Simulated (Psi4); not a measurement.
**GeClF (SMILES [F][Ge][Cl]) at TPSS/def2-TZVP**

What is the vertical ionisation energy of GeClF at TPSS/def2-TZVP? 

The calculation is run with Psi4 1.11.

### 1 The molecule

The species is GeClF (3 atoms), meant as a singlet with charge 0. SMILES: `[F][Ge][Cl]`. The coordinates come from a PBE0-D4/def2-TZVP relaxation.

Bond lengths: F1–Ge2 1.748 Å, Ge2–Cl3 2.180 Å. Angles: F1–Ge2–Cl3 98.3°.

### 2 Energy and gradient at TPSS/def2-TZVP

Contents of job.dat:

```
memory 2.2 GB

molecule {
  F      0.110400     1.418700     0.206200
  Ge    -0.762800     0.035600    -0.410300
  Cl     0.641600    -1.519100     0.191000
  symmetry c1
}

set {
  puream true
  e_convergence 1e-09
  d_convergence 1e-08
  scf_type pk
  dft_radial_points 99
  dft_spherical_points 590
}

result, w = gradient('tpss/def2-TZVP', return_wfn=True)
oeprop(w, 'WIBERG_LOWDIN_INDICES', 'MULLIKEN_CHARGES', 'LOWDIN_CHARGES', title='TPSS')
```

Run with:

```
$ psi4 -i job.dat -o job.out -n 1
```

job.out:

```text
[...]
  Running in c1 symmetry.
[...]
  Nuclear repulsion =  246.377351934708940
[...]
  Multiplicity = 1
[...]
  Nalpha       = 29
  Nbeta        = 29
[...]
    Number of basis functions: 116
[...]
   @RKS iter   1: -2635.68823659710415   -1.83927e+00   2.66226e-02 DIIS/ADIIS
[...]
   @RKS iter  13: -2637.18816700478874   -9.09495e-12   4.88535e-09 DIIS
[...]
  @RKS Final Energy: -2637.18816700478874
   => Energetics <=
    Nuclear Repulsion Energy =            246.3773519347089405
    One-Electron Energy =               -4160.4518729700002950
    Two-Electron Energy =                1394.6526632181503373
    DFT Exchange-Correlation Energy =    -117.7663091876472805
    Empirical Dispersion Energy =           0.0000000000000000
    VV10 Nonlocal Energy =                  0.0000000000000000
    Total Energy =                      -2637.1881670047887383
[...]
 Multipole Moments:
 ------------------------------------------------------------------------------------
     Multipole            Electronic (a.u.)      Nuclear  (a.u.)        Total (a.u.)
 ------------------------------------------------------------------------------------
 L = 1.  Multiply by 2.5417464519 to convert [e a0] to [Debye]
 Dipole X            :         -4.8725252            4.0496531           -0.8228721
 Dipole Y            :          2.3057738           -2.3583850           -0.0526112
 Dipole Z            :         -0.0000000            0.0000000           -0.0000000
 Magnitude           :                                                    0.8245522
[...]
  -Total Gradient:
     Atom            X                  Y                   Z
    ------   -----------------  -----------------  -----------------
       1       -0.005364086866    -0.007541321488     0.000000000000
       2        0.009096503814     0.003286533705     0.000000000000
       3       -0.003756630444     0.004316259251    -0.000000000000
[...]
  Mulliken Charges: (a.u.)
   Center  Symbol    Alpha    Beta     Spin     Total
       1     F     4.66762  4.66762  0.00000 -0.33524
       2    GE    15.67982 15.67982  0.00000  0.64037
       3    CL     8.65257  8.65257  0.00000 -0.30513
   Total alpha = 29.00000, Total beta = 29.00000, Total charge = -0.00000
  Lowdin Charges: (a.u.)
   Center  Symbol    Alpha    Beta     Spin     Total
       1     F     4.57937  4.57937  0.00000 -0.15875
       2    GE    15.94824 15.94824  0.00000  0.10352
       3    CL     8.47239  8.47239  0.00000  0.05523
[...]
```

It took 58 s on 1 thread of Intel Xeon Platinum 8259CL at 2.50GHz (Skylake/Cascade Lake), shared host; peak memory 0.77 GiB.

### 3 The doublet cation: a single-point energy at UTPSS/def2-TZVP

Contents of calc.in:

```
memory 2.2 GB

molecule {
  1 2
  F      0.110400     1.418700     0.206200
  Ge    -0.762800     0.035600    -0.410300
  Cl     0.641600    -1.519100     0.191000
  units angstrom
  symmetry c1
}

set {
  reference            uks
  puream               true
  e_convergence        1e-09
  d_convergence        1e-08
  scf_type             pk
  dft_radial_points    99
  dft_spherical_points 590
  maxiter              100
}

e_tot, wfn = energy('tpss/def2-TZVP', return_wfn=True)
print_variables()
```

Run with:

```
$ psi4 -i calc.in -o calc.out -n 1
```

calc.out:

```text
[...]
  Running in c1 symmetry.
[...]
  Nuclear repulsion =  246.377351934708940
[...]
  Multiplicity = 2
[...]
  Nalpha       = 29
  Nbeta        = 28
[...]
    Number of basis functions: 116
[...]
   @UKS iter   1: -2635.17613517345671   -1.32717e+00   2.67857e-02 ADIIS/DIIS
[...]
   @UKS iter  17: -2636.79762142768368   -2.72848e-12   6.81848e-09 DIIS
[...]
   @S^2 Observed:                7.550832033E-01
[...]
    Orbital Energies [Eh]
    ---------------------
    Alpha Occupied:
       1A   -398.080815     2A   -101.275976     3A    -49.651137
       4A    -44.190905     5A    -44.188824     6A    -44.187836
       7A    -24.667122     8A     -9.523337     9A     -7.305799
      10A     -7.292786    11A     -7.292140    12A     -6.387078
      13A     -4.579520    14A     -4.573290    15A     -4.570743
      16A     -1.459435    17A     -1.451660    18A     -1.451003
      19A     -1.448983    20A     -1.444783    21A     -1.336089
      22A     -1.035495    23A     -0.766328    24A     -0.656981
      25A     -0.622380    26A     -0.621255    27A     -0.559874
      28A     -0.558426    29A     -0.552685
    Alpha Virtual:
[...]
  @UKS Final Energy: -2636.79762142768368
   => Energetics <=
    Nuclear Repulsion Energy =            246.3773519347089405
    One-Electron Energy =               -4143.8981223398695874
    Two-Electron Energy =                1378.1563370455014592
    DFT Exchange-Correlation Energy =    -117.4331880680242222
    Empirical Dispersion Energy =           0.0000000000000000
    VV10 Nonlocal Energy =                  0.0000000000000000
    Total Energy =                      -2636.7976214276836799
  UHF NO Occupations:
  HONO-2 :   27  A 1.9997419
  HONO-1 :   28  A 1.9982295
[...]
 Multipole Moments:
 ------------------------------------------------------------------------------------
     Multipole            Electronic (a.u.)      Nuclear  (a.u.)        Total (a.u.)
 ------------------------------------------------------------------------------------
 L = 1.  Multiply by 2.5417464519 to convert [e a0] to [Debye]
 Dipole X            :         -4.9836210            4.0496531           -0.9339679
 Dipole Y            :          1.9806681           -2.3583850           -0.3777169
 Dipole Z            :         -0.0000000            0.0000000           -0.0000000
 Magnitude           :                                                    1.0074552
[...]
```

It took 68 s on 1 thread of Intel Xeon Platinum 8259CL at 2.50GHz (Skylake/Cascade Lake), shared host; peak memory 0.77 GiB.

### 4 Summary of results

Level: TPSS/def2-TZVP.

| quantity | value |
| --- | --- |
| singlet GeClF: total energy | -2637.18817 Eh |
| singlet GeClF: dipole moment | 2.10 D |
| singlet GeClF: HOMO energy | -7.35 eV |
| singlet GeClF: LUMO energy | -3.54 eV |
| singlet GeClF: HOMO–LUMO gap | 3.80 eV |
| singlet GeClF: largest force on an atom | 0.497 eV/Å |
| doublet cation: total energy | -2636.79762 Eh |
| doublet cation: HOMO energy (highest over α and β) | -14.83 eV |
| doublet cation: LUMO energy (lowest over α and β) | -13.89 eV |
| doublet cation: ⟨S²⟩ | 0.755 |
| vertical ionisation energy (to the doublet cation) | 10.627 eV |

What this shows: Removing an electron at fixed nuclei costs 10.63 eV (245 kcal/mol). The largest force (singlet GeClF) is 0.50 eV/Å: the shape isn't a stationary point for this species at this level. The negative HOMO energy of the first species, 7.35 eV, lies 3.28 eV below that difference. Mulliken charges (singlet GeClF) run from -0.34 on F1 to +0.64 on Ge2.
